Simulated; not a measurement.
# AlP2: a trial structure relaxed, part 2 of 2

Aim: relax AlP2 from this start, VAu2 type (Cmcm, No. 63), and see where it ends.

DFT PBE, scalar-relativistic, plane waves, PAW. Earlier steps stand in the parts before.

### 4 Full relaxation (candidate A)

The input, input.yaml:

```yaml
crystal:
  lattice:
    - [-1.653500465, 1.653500465, 5.0867096812]
    - [1.653500465, -1.653500465, 5.0867096812]
    - [1.653500465, 1.653500465, -5.0867096812]
  atoms:
    - { symbol: Al, position: [0.0, 0.0, 0.0] }
    - { symbol: P, position: [0.3905713386, 0.3905713386, 0.0] }
    - { symbol: P, position: [0.6094286614, 0.6094286614, 0.0] }
basis:
  ecutwfc: 420
kpoints:
  mp_grid: { grid: [20, 20, 20] }
hamiltonian:
  xc: pbe
scf:
  occupations: { method: gaussian, width: 0.1 }
output:
  forces: true
  stress: true
  eigenvalues: true
relax:
  adjacent_minimum: "off"
  f_tol: 0.01
  max_steps: 80
  cell: { stress_tol: 0.05 }
```

Started as:

```bash
$ dft run input.yaml --threads 1 --pin off --max-ram 2560MiB --backend cpu --events-out ev --progress --plain --runs-dir out
```

Log:

```text
Warning: RAYON_NUM_THREADS=1 ignored (pool sized by the plan → 1); use --threads N
basis.fft_grid_basis auto: the FFT boxes are laid along the combinations [[1, 0, 1], [0, 1, 1], [0, 0, 1]] of the cell's own vectors, 3.307, 3.307 and 5.598 Å long. The dense box has 24×24×40 points. Along the cell's own vectors, as sized, it would have 40×40×40, 2.78 times as many. Of the 16 symmetry operations that the crystal satisfies within crystal.symmetry.tolerance (time reversal apart; of a slab, those that keep its plane) the dense box along the cell's own vectors carries 16, and the one as laid loses 12 of those. basis.fft_grid_basis: typed keeps the cell's own vectors: state it where this run's energies or levels are differenced outside the engine with another run's, or held beside a run that keeps those vectors.
Engine: dft, x86_64-unknown-linux-gnu
Pseudopotentials: kind: paw
Pseudopotential: Al, paw, valence charge 3, recommended cutoff 420 eV (normal), Al.paw
Pseudopotential: P, paw, valence charge 5, recommended cutoff 420 eV (normal), P.paw
Functional definition: PBE
  parameter kappa = 0.804
  parameter beta = 0.06672455060314922
  exchange = pbe_x(kappa = kappa, mu = beta*pi^2/3)
  correlation = pbe_c(beta = beta)
Crystal: 3 atoms, lattice volume = 55.630 Å³
Basis set: ecut = 420 eV, 1093 PW (Γ), FFT grids on a1+a3, a2+a3, a3, exchange–correlation on 48×48×80 points (8 copies of the dense FFT grid, shifted against one another)
Bands: 11, of which v1, the nominal top of the filled ones, is band 7 counted from 1 (6 counted from 0)
Symmetry: 16 space group operations
Space group: I4/mmm (ITA 139), of the structure as read, at distance tolerance 3.8e-5 Å
k-points: 641 of 8000
Non-local potential: Al, projectors of the file, l = 0: 2, l = 1: 2, l = 2: 1
Non-local potential: P, projectors of the file, l = 0: 2, l = 1: 2, l = 2: 2
PAW form: soft (Blöchl's): semilocal exchange-correlation on the pseudo side does not see the compensation charge
PAW one-centre angular grid: Al, 110 points (default); XC on 64 Gauss nodes
PAW one-centre angular grid: P, 110 points (default); XC on 64 Gauss nodes
Initial density: superposition of atomic densities (neutral atoms: chi_scale 0, normalization atom), corrected by the library's trained network
Initial wavefunctions: pseudopotential atomic-orbital guess
Functional: x = pbe(κ = 0.804, μ = 0.2195149727645171), c = pbe(β = 0.06672455060314922)
SCF iter   1: F=—  HF=-2048.676817 eV  |F-HF|=—  |Δ(HF+E_count)|=         —  Δρ=4.65e-3  dr2=2.07e-2  ethr=1.77e-3  ⟨swp⟩=6.5  Hψ=56023  notcnv=0
preconditioner: auto → Kerker (q_TF=auto, 2.141 Å⁻¹)  [metal: Δε(μ)=0.003 eV  Ē_g=9.138 eV  σ=0.100 eV  W_gap=0.02  n_scr=10 (ndim 8)  ℏωp=18.0 eV  f_vac=0.000  D(μ)=0.87/eV (n_scr^D=2)]
SCF iter   2: F=—  HF=-2048.673303 eV  |F-HF|=—  |Δ(HF+E_count)|=   3.51e-3  Δρ=2.66e-3  dr2=7.24e-3  ethr=1.60e-4  ⟨swp⟩=1.0  Hψ=12223  notcnv=0  defer=1
SCF iter   3: F=—  HF=-2048.671374 eV  |F-HF|=—  |Δ(HF+E_count)|=   1.93e-3  Δρ=4.92e-4  dr2=4.78e-4  ethr=5.57e-5  ⟨swp⟩=2.8  Hψ=10398  notcnv=0  defer=1
SCF iter   4: F=—  HF=-2048.671322 eV  |F-HF|=—  |Δ(HF+E_count)|=   5.18e-5  Δρ=1.92e-4  dr2=3.74e-5  ethr=3.68e-6  ⟨swp⟩=2.5  Hψ=9628  notcnv=0  defer=1
SCF iter   5: F=—  HF=-2048.671295 eV  |F-HF|=—  |Δ(HF+E_count)|=   2.72e-5  Δρ=4.78e-5  dr2=1.99e-6  ethr=2.88e-7  ⟨swp⟩=2.9  Hψ=10977  notcnv=0  defer=1
SCF iter   6: F=-2048.671296 eV  HF=-2048.671296 eV  |F-HF|=4.55e-10  |Δ(HF+E_count)|=   8.80e-7  Δρ=1.15e-5  dr2=7.73e-8  ethr=7.69e-10  ⟨swp⟩=7.4  Hψ=46146  notcnv=0
SCF 1 converged in 6 iterations: F = -2048.671296 eV  dr2 = 7.73e-8
relax step   1: F+E_penalty+E_count = -2048.67129602 eV  Δ(F+E_penalty+E_count) = +0.000e0 eV  max|allowed force component| = 1.109e-1 eV/Å  Δτ_max = 0.0000 Å  P = +0.176 GPa  Ω = 55.630 Å³  (6 SCF iters, dr2 threshold 1.00e-7 eV, accepted)
Crystal: 3 atoms, lattice volume = 56.146 Å³
Basis set: ecut = 420 eV, 1149 PW (Γ), FFT grids on a1+a3, a2+a3, a3, exchange–correlation on 48×48×80 points (8 copies of the dense FFT grid, shifted against one another)
Initial density: handed on by an earlier stage of this run
Initial wavefunctions: those handed on with the density
iter 1 solved again at ethr=3.88e-6 eV; its pass at ethr=3.10e-3 eV (dr2=5.05e-4 eV) is discarded
SCF iter   1: F=—  HF=-2048.673994 eV  |F-HF|=—  |Δ(HF+E_count)|=         —  Δρ=7.40e-4  dr2=5.32e-4  ethr=3.88e-6  ⟨swp⟩=2.2  Hψ=59446  notcnv=0
preconditioner: auto → Kerker (q_TF=auto, 2.138 Å⁻¹)  [metal: Δε(μ)=0.009 eV  Ē_g=9.144 eV  σ=0.100 eV  W_gap=0.05  n_scr=10 (ndim 8)  ℏωp=17.9 eV  f_vac=0.000  D(μ)=0.89/eV (n_scr^D=2)]
SCF iter   2: F=—  HF=-2048.673903 eV  |F-HF|=—  |Δ(HF+E_count)|=   9.06e-5  Δρ=4.33e-4  dr2=2.02e-4  ethr=3.88e-6  ⟨swp⟩=1.0  Hψ=7080  notcnv=0
SCF iter   3: F=—  HF=-2048.673804 eV  |F-HF|=—  |Δ(HF+E_count)|=   9.87e-5  Δρ=6.37e-5  dr2=7.03e-6  ethr=1.55e-6  ⟨swp⟩=2.6  Hψ=10627  notcnv=0
SCF iter   4: F=—  HF=-2048.673803 eV  |F-HF|=—  |Δ(HF+E_count)|=   1.29e-6  Δρ=2.16e-5  dr2=3.22e-7  ethr=5.41e-8  ⟨swp⟩=2.4  Hψ=10053  notcnv=0
SCF iter   5: F=-2048.673803 eV  HF=-2048.673803 eV  |F-HF|=1.75e-8  |Δ(HF+E_count)|=   2.53e-7  Δρ=4.36e-6  dr2=1.72e-8  ethr=2.31e-9  ⟨swp⟩=6.5  Hψ=37892  notcnv=0
SCF 2 converged in 5 iterations: F = -2048.673803 eV  dr2 = 1.72e-8
relax step   2: F+E_penalty+E_count = -2048.67380321 eV  Δ(F+E_penalty+E_count) = -2.507e-3 eV  max|allowed force component| = 3.144e-2 eV/Å  Δτ_max = 0.0113 Å  P = +0.219 GPa  Ω = 56.146 Å³  energy of the carried Pulay correction = -9.550e-5 eV  (5 SCF iters, dr2 threshold 3.00e-7 eV, accepted)
Crystal: 3 atoms, lattice volume = 56.676 Å³
Basis set: ecut = 420 eV, 1157 PW (Γ), FFT grids on a1+a3, a2+a3, a3, exchange–correlation on 48×48×80 points (8 copies of the dense FFT grid, shifted against one another)
iter 1 solved again at ethr=4.53e-7 eV; its pass at ethr=3.10e-3 eV (dr2=5.89e-5 eV) is discarded
SCF iter   1: F=—  HF=-2048.674328 eV  |F-HF|=—  |Δ(HF+E_count)|=         —  Δρ=3.72e-4  dr2=7.92e-5  ethr=4.53e-7  ⟨swp⟩=3.2  Hψ=61799  notcnv=0
preconditioner: auto → Kerker (q_TF=auto, 2.135 Å⁻¹)  [metal: Δε(μ)=0.007 eV  Ē_g=9.128 eV  σ=0.100 eV  W_gap=0.04  n_scr=10 (ndim 8)  ℏωp=17.8 eV  f_vac=0.000  D(μ)=0.90/eV (n_scr^D=2)]
SCF iter   2: F=—  HF=-2048.674276 eV  |F-HF|=—  |Δ(HF+E_count)|=   5.16e-5  Δρ=2.19e-4  dr2=2.88e-5  ethr=4.53e-7  ⟨swp⟩=1.0  Hψ=7053  notcnv=0
SCF iter   3: F=—  HF=-2048.674273 eV  |F-HF|=—  |Δ(HF+E_count)|=   3.40e-6  Δρ=2.08e-5  dr2=4.18e-7  ethr=2.22e-7  ⟨swp⟩=2.4  Hψ=11049  notcnv=0
SCF iter   4: F=-2048.674273 eV  HF=-2048.674273 eV  |F-HF|=7.94e-9  |Δ(HF+E_count)|=   5.92e-8  Δρ=4.62e-6  dr2=1.97e-8  ethr=2.31e-9  ⟨swp⟩=7.7  Hψ=39712  notcnv=0
SCF 3 converged in 4 iterations: F = -2048.674273 eV  dr2 = 1.97e-8
relax step   3: F+E_penalty+E_count = -2048.67427292 eV  Δ(F+E_penalty+E_count) = -4.697e-4 eV  max|allowed force component| = 9.440e-4 eV/Å  Δτ_max = 0.0090 Å  P = +0.083 GPa  Ω = 56.676 Å³  energy of the carried Pulay correction = -1.926e-4 eV  (4 SCF iters, dr2 threshold 3.00e-7 eV, accepted)
Crystal: 3 atoms, lattice volume = 57.030 Å³
Basis set: ecut = 420 eV, 1165 PW (Γ), FFT grids on a1+a3, a2+a3, a3, exchange–correlation on 48×48×80 points (8 copies of the dense FFT grid, shifted against one another)
iter 1 solved again at ethr=1.34e-7 eV; its pass at ethr=3.10e-3 eV (dr2=1.74e-5 eV) is discarded
SCF iter   1: F=—  HF=-2048.674334 eV  |F-HF|=—  |Δ(HF+E_count)|=         —  Δρ=2.10e-4  dr2=1.84e-5  ethr=1.34e-7  ⟨swp⟩=3.2  Hψ=61681  notcnv=0
preconditioner: auto → Kerker (q_TF=auto, 2.132 Å⁻¹)  [metal: Δε(μ)=0.011 eV  Ē_g=9.123 eV  σ=0.100 eV  W_gap=0.06  n_scr=10 (ndim 8)  ℏωp=17.7 eV  f_vac=0.000  D(μ)=0.89/eV (n_scr^D=2)]
SCF iter   2: F=—  HF=-2048.674290 eV  |F-HF|=—  |Δ(HF+E_count)|=   4.39e-5  Δρ=1.27e-4  dr2=7.22e-6  ethr=1.34e-7  ⟨swp⟩=1.0  Hψ=7051  notcnv=0
SCF iter   3: F=—  HF=-2048.674291 eV  |F-HF|=—  |Δ(HF+E_count)|=   9.16e-7  Δρ=1.17e-5  dr2=5.22e-8  ethr=5.55e-8  ⟨swp⟩=2.6  Hψ=11422  notcnv=0
SCF iter   4: F=-2048.674291 eV  HF=-2048.674291 eV  |F-HF|=3.09e-10  |Δ(HF+E_count)|=   4.00e-8  Δρ=2.15e-6  dr2=5.15e-9  ethr=1.45e-10  ⟨swp⟩=7.1  Hψ=37528  notcnv=0
SCF 4 converged in 4 iterations: F = -2048.674291 eV  dr2 = 5.15e-9
relax step   4: F+E_penalty+E_count = -2048.67429098 eV  Δ(F+E_penalty+E_count) = -1.806e-5 eV  max|allowed force component| = 1.458e-2 eV/Å  Δτ_max = 0.0070 Å  P = +0.057 GPa  Ω = 57.030 Å³  energy of the carried Pulay correction = -2.569e-4 eV  (4 SCF iters, dr2 threshold 1.89e-8 eV, accepted)
Crystal: 3 atoms, lattice volume = 57.044 Å³
iter 1 solved again at ethr=1.38e-8 eV; its pass at ethr=3.10e-3 eV (dr2=1.79e-6 eV) is discarded
SCF iter   1: F=—  HF=-2048.674345 eV  |F-HF|=—  |Δ(HF+E_count)|=         —  Δρ=4.20e-5  dr2=2.19e-6  ethr=1.38e-8  ⟨swp⟩=2.9  Hψ=57489  notcnv=0
preconditioner: auto → Kerker (q_TF=auto, 2.132 Å⁻¹)  [metal: Δε(μ)=0.010 eV  Ē_g=9.119 eV  σ=0.100 eV  W_gap=0.05  n_scr=10 (ndim 8)  ℏωp=17.7 eV  f_vac=0.000  D(μ)=0.89/eV (n_scr^D=2)]
SCF iter   2: F=—  HF=-2048.674299 eV  |F-HF|=—  |Δ(HF+E_count)|=   4.53e-5  Δρ=2.28e-5  dr2=6.88e-7  ethr=1.38e-8  ⟨swp⟩=1.9  Hψ=9900  notcnv=0
SCF iter   3: F=-2048.674299 eV  HF=-2048.674299 eV  |F-HF|=4.98e-9  |Δ(HF+E_count)|=   2.09e-7  Δρ=3.82e-6  dr2=1.92e-8  ethr=1.65e-10  ⟨swp⟩=4.7  Hψ=40764  notcnv=0
SCF 5 converged in 3 iterations: F = -2048.674299 eV  dr2 = 1.92e-8
relax step   5: F+E_penalty+E_count = -2048.67429918 eV  Δ(F+E_penalty+E_count) = -8.198e-6 eV  max|allowed force component| = 7.998e-5 eV/Å  Δτ_max = 0.0006 Å  P = -0.002 GPa  Ω = 57.044 Å³  energy of the carried Pulay correction = -2.596e-4 eV  (3 SCF iters, dr2 threshold 2.15e-8 eV, accepted)
Initial wavefunctions: pseudopotential atomic-orbital guess (no wavefunctions were taken with the density)
iter 1 solved again at ethr=8.83e-7 eV; its pass at ethr=3.10e-3 eV (dr2=1.15e-4 eV) is discarded
SCF iter   1: F=—  HF=-2048.674718 eV  |F-HF|=—  |Δ(HF+E_count)|=         —  Δρ=3.01e-5  dr2=6.13e-8  ethr=8.83e-7  ⟨swp⟩=3.2  Hψ=76786  notcnv=0
eigensolver tolerance schedule: the retry pair's looser diagonalisation over-reported the residual by 1872.33 of it (diagonalisation noise at 1.14 of the residual, at the tolerance the schedule requests for it); recorded, not acted on — ethr = c·dr2/N_el stays at c = 1.0e-1
preconditioner: auto → Kerker (q_TF=auto, 2.132 Å⁻¹)  [metal: Δε(μ)=0.010 eV  Ē_g=9.119 eV  σ=0.100 eV  W_gap=0.06  n_scr=10 (ndim 8)  ℏωp=17.7 eV  f_vac=0.000  D(μ)=0.89/eV (n_scr^D=2)]
SCF iter   2: F=—  HF=-2048.674674 eV  |F-HF|=—  |Δ(HF+E_count)|=   4.41e-5  Δρ=1.61e-5  dr2=2.14e-8  ethr=4.71e-10  ⟨swp⟩=2.6  Hψ=12318  notcnv=0
SCF iter   3: F=—  HF=-2048.674674 eV  |F-HF|=—  |Δ(HF+E_count)|=   2.77e-7  Δρ=1.13e-6  dr2=2.58e-9  ethr=1.64e-10  ⟨swp⟩=2.0  Hψ=11058  notcnv=0
SCF iter   4: F=—  HF=-2048.674674 eV  |F-HF|=—  |Δ(HF+E_count)|=  3.68e-11  Δρ=6.58e-7  dr2=7.42e-10  ethr=1.98e-11  ⟨swp⟩=1.3  Hψ=7708  notcnv=0
SCF iter   5: F=-2048.674674 eV  HF=-2048.674674 eV  |F-HF|=5.00e-12  |Δ(HF+E_count)|=  9.23e-11  Δρ=1.29e-7  dr2=9.80e-12  ethr=1.00e-12  ⟨swp⟩=6.6  Hψ=46266  notcnv=0
SCF 6 converged in 5 iterations: F = -2048.674674 eV  dr2 = 9.80e-12
relax step   6: F+E_penalty+E_count = -2048.67467441 eV  Δ(F+E_penalty+E_count) = -3.752e-4 eV  max|allowed force component| = 2.779e-4 eV/Å  Δτ_max = 0.0000 Å  P = +0.011 GPa  Ω = 57.044 Å³  stress off target by 2.66e-2 GPa  SCF on the basis re-selected at this cell (its energy is not comparable with the rows above)  (5 SCF iters)
basis re-selected at this cell: Δ(F+E_penalty+E_count) = -3.752e-4 eV, ΔP = +0.013 GPa vs the last step (what re-selecting the basis moved, of the pressure what is left beyond the Pulay correction that the steps carried, after the strain that the cell walked since its last selection, with what the two solves' SCF thresholds leave and, on support functions, any second-order correction that the steps lacked; it is no measure of the basis error at this ecutwfc). This SCF's stress stands 2.66e-2 GPa from its target on what of the cell is left free (relax.cell.stress_tol is 5.00e-2 GPa) and its largest allowed force component is 2.78e-4 eV/Å (relax.f_tol is 1.00e-2 eV/Å): within both
SCF converged after 5 iterations
Free energy (F): -2048.674674 eV
Harris-Foulkes:  -2048.674674 eV  (|F-HF|=5.00e-12)
Internal energy: -2048.670219 eV  (E = F + TS)
E sigma→0 (E₀):  -2048.672447 eV
Entropy (-TS):   -0.004455 eV (-1.485 meV/atom)
Fermi energy:    6.877238 eV
--- Per-component energies (eV) ---
  E_band       = 13.803543
  E_kinetic    = 162.278941
  E_local      = -157.967333  (includes V_loc(G=0)·N_el)
  E_nonlocal   = 77.845244
  E_hartree    = 49.948270
  E_xc         = -162.036789
  E_vxc        = -149.655319  (∫ρ·V_xc dr)
  E_paw        = -1605.855547  (= ΣΔE_a)
  E_vpaw       = -18.594552  (= ΣTr[D̂ρ^β])
  E_aug_tail   = 0.000005  (compensation charges beyond the density's cutoff)
  E_ewald      = -412.883011
  E_smearing   = -0.004455  (= −TS)
  E_closure    = -0.000000  (closes the sum)
  Σ components = -2048.674674   (vs F -2048.674674, Δ=0.00e0)
--- Forces (eV/Å), atoms counted from 1 ---
  atom   1  Al    -0.00000000     0.00000000     0.00000000
  atom   2  P      0.00000000    -0.00000000     0.00027787
  atom   3  P      0.00000000    -0.00000000    -0.00027787
  max |Σ_I F_I| component: 1.73e-17 eV/Å
--- Stress (GPa, compression-positive) ---
        0.003864       0.000000       0.000000
        0.000000       0.003864       0.000000
       -0.000000      -0.000000       0.026583
  P = ⅓ Tr σ = 0.0114 GPa (0.114 kbar)
--- Band table (eV; the first three rows and the last of 641) ---
  k-point 0: bands = ["-7.6428", "-2.5679", "1.5176", "4.7864", "4.7864", "7.2489", "8.0000", "8.0000", "9.5210", "9.5697", "13.6915"]
  k-point 1: bands = ["-7.5908", "-2.5217", "1.5652", "4.3621", "4.5435", "7.6197", "7.7737", "7.8069", "9.8758", "9.9222", "13.9825"]
  k-point 2: bands = ["-7.4366", "-2.3852", "1.7021", "3.5727", "3.9716", "6.9297", "7.3260", "8.8589", "10.5038", "10.7791", "14.2240"]
  k-point 640: bands = ["-7.4715", "-3.5116", "3.9889", "4.6374", "4.6374", "7.0058", "7.5304", "8.5382", "8.5382", "9.3311", "12.5829"]
--- Relaxed structure (5 steps of the walk, 5 accepted, 1 SCFs on fresh bases) ---
  F+E_penalty+E_count = -2048.67467441 eV   max|allowed force component| = 2.779e-4 eV/Å   (the final SCF, on the basis selected at the relaxed cell)
  cell:  # Å, volume = 57.0443 Å³
    - [-1.65111172322429, 1.65111172322429, 5.231175373441123]
    - [1.65111172322429, -1.65111172322429, 5.231175373441123]
    - [1.65111172322429, 1.65111172322429, -5.231175373441123]
  atoms:
    - { symbol: Al, position: [-1.136768549610882e-19, -1.1367685496108774e-19, 5.019990993837697e-34] }
    - { symbol: P, position: [0.3931863434927495, 0.3931863434927495, -2.9072069385669614e-35] }
    - { symbol: P, position: [0.6068136565072506, 0.6068136565072506, -3.578257019735357e-35] }
```

Wall time 3.7 min (1 thread of Intel Xeon Platinum 8259CL at 2.50GHz (Skylake/Cascade Lake), shared host); peak memory 0.73 GiB.

Relaxation path:

| step | energy from step 1 (eV/cell) | largest force component (eV/Å) | pressure (GPa) | volume (Å³) |
| --- | --- | --- | --- | --- |
| 1 | 0.0000 | 0.1109 | 0.18 | 55.63 |
| 2 | -0.0025 | 0.0314 | 0.22 | 56.15 |
| 3 | -0.0030 | 0.0009 | 0.08 | 56.68 |
| 4 | -0.0030 | 0.0146 | 0.06 | 57.03 |
| 5 | -0.0030 | 0.0001 | 0.00 | 57.04 |
| 6 | -0.0034 | 0.0003 | 0.01 | 57.04 |

Step 1 is the start. Step 6 repeats the geometry before it on a plane-wave basis chosen anew for that cell, so its energy need not be comparable with the rows above.

Lengths and angles in the start's conventional setting:

|  | before | after | change |
| --- | --- | --- | --- |
| a (Å) | 3.307 | 3.302 | -0.1 % |
| b (Å) | 3.307 | 3.302 | -0.1 % |
| c (Å) | 10.173 | 10.462 | +2.8 % |
| volume (Å³/atom) | 18.54 | 19.01 | +2.5 % |
| shortest distance (Å) | 2.227 | 2.235 | +0.4 % |
| space group (0.01 Å) | I4/mmm | I4/mmm | same |

The run keeps the 16 symmetry operations of the start, so it could not have lowered the symmetry.

### 5 Changing settings: dispersion d3bj, occupations.method fermi_dirac, occupations.width 0.2

The input, input.yaml:

```yaml
crystal:
  lattice:
    - [-1.6511117232, 1.6511117232, 5.2311753734]
    - [1.6511117232, -1.6511117232, 5.2311753734]
    - [1.6511117232, 1.6511117232, -5.2311753734]
  atoms:
    - { symbol: Al, position: [0.0, 0.0, 0.0] }
    - { symbol: P, position: [0.3931863435, 0.3931863435, 0.0] }
    - { symbol: P, position: [0.6068136565, 0.6068136565, 0.0] }
basis:
  ecutwfc: 420
kpoints:
  mp_grid: { grid: [20, 20, 20] }
hamiltonian:
  xc: pbe
  dispersion: d3bj
scf:
  occupations: { method: fermi_dirac, width: 0.2 }
output:
  forces: true
  eigenvalues: true
  stress: true
```

Started as:

```bash
$ dft run input.yaml --threads 1 --pin off --max-ram 2560MiB --backend cpu --events-out ev --progress --plain --runs-dir out
```

Log, cut to the lines that bear on the results:

```text
Warning: RAYON_NUM_THREADS=1 ignored (pool sized by the plan → 1); use --threads N
[...]
band count auto-derived: 12 (N_el = 13.0; filled up to band 7; 11 by the electrons, moments and atoms)
[...]
[... 4 set-up lines as earlier in the session ...]
[...]
Crystal: 3 atoms, lattice volume = 57.044 Å³
Basis set: ecut = 420 eV, 1165 PW (Γ), FFT grids on a1+a3, a2+a3, a3, exchange–correlation on 48×48×80 points (8 copies of the dense FFT grid, shifted against one another)
Bands: 12, of which v1, the nominal top of the filled ones, is band 7 counted from 1 (6 counted from 0)
[... 2 set-up lines as earlier in the session ...]
k-points: 641 of 8000
[...]
SCF iter   7: F=-2049.728137 eV  HF=-2049.728137 eV  |F-HF|=4.62e-10  |Δ(HF+E_count)|=   2.44e-8  Δρ=1.60e-6  dr2=1.25e-9  ethr=7.69e-10  ⟨swp⟩=6.7  Hψ=41032  notcnv=0
[...]
SCF converged after 7 iterations
Free energy (F): -2049.728137 eV
[...]
E sigma→0 (E₀):  -2049.678201 eV
Entropy (-TS):   -0.099872 eV (-33.291 meV/atom)
Fermi energy:    6.863704 eV
[...]
--- Forces (eV/Å), atoms counted from 1 ---
  atom   1  Al    -0.00000000     0.00000000     0.00000000
  atom   2  P      0.00000000    -0.00000000    -0.04143298
  atom   3  P      0.00000000     0.00000000     0.04143298
[...]
--- Stress (GPa, compression-positive) ---
       -2.721221      -0.000000       0.000000
       -0.000000      -2.721221      -0.000000
        0.000000       0.000000      -2.836856
  P = ⅓ Tr σ = -2.7598 GPa (-27.598 kbar)
--- Band table (eV; the first three rows and the last of 641) ---
  k-point 0: bands = ["-7.6417", "-2.5655", "1.5208", "4.7868", "4.7868", "7.2474", "8.0022", "8.0022", "9.5191", "9.5715", "13.6927", "14.0514"]
[...]
```

It took 33 s on 1 thread of Intel Xeon Platinum 8259CL at 2.50GHz (Skylake/Cascade Lake), shared host; peak memory 0.69 GiB.

| run | ending | energy change | pressure (GPa) | gap (eV) | force (eV/Å) | cycles | time |
| --- | --- | --- | --- | --- | --- | --- | --- |
| step 4 | converged | 0 | 0.0 | 0.00 | 0.00 | - | 3.7 min |
| variant | converged | -335.3 meV/atom (σ→0) (offset of the dispersion model) | -2.8 | 0.00 | 0.04 | 7 | 33 s |

Changing the dispersion term and smearing moves the energy by -335.3 meV/atom (σ→0 values), and the pressure goes from 0.0 to -2.8 GPa and the largest force goes from 0.00 to 0.04 eV/Å.

### 6 Ranking

What follows sums up all 2 parts. Changes of volume or cell count from the first structure of part 1.

Formation energies count from the elements, computed with the same settings in runs not shown here.

Rows marked E are candidates relaxed earlier by the same steps.

| candidate | start | space group at the end | atoms | volume (Å³/atom) | energy above the lowest (meV/atom) | gap on the mesh (eV) | formation energy (eV/atom) |
| --- | --- | --- | --- | --- | --- | --- | --- |
| A | VAu2 type (Cmcm, No. 63) | I4/mmm | 3 | 19.01 | 0.0 | 0.00 | +0.060 |
| E1 | TiSi2 type (Fddd, No. 70) | Fddd | 6 | 16.44 | 74.8 | 0.00 | +0.135 |

**Reading.** A (I4/mmm) is lowest, 75 meV/atom under E1. The ranking holds among these candidates alone. Candidate A ended in another space group than at the start: Cmcm to I4/mmm. The lowest formation energy here, +0.06 eV/atom, is positive, so the elements lie lower than the structures tried; another structure of the compound can lie lower.
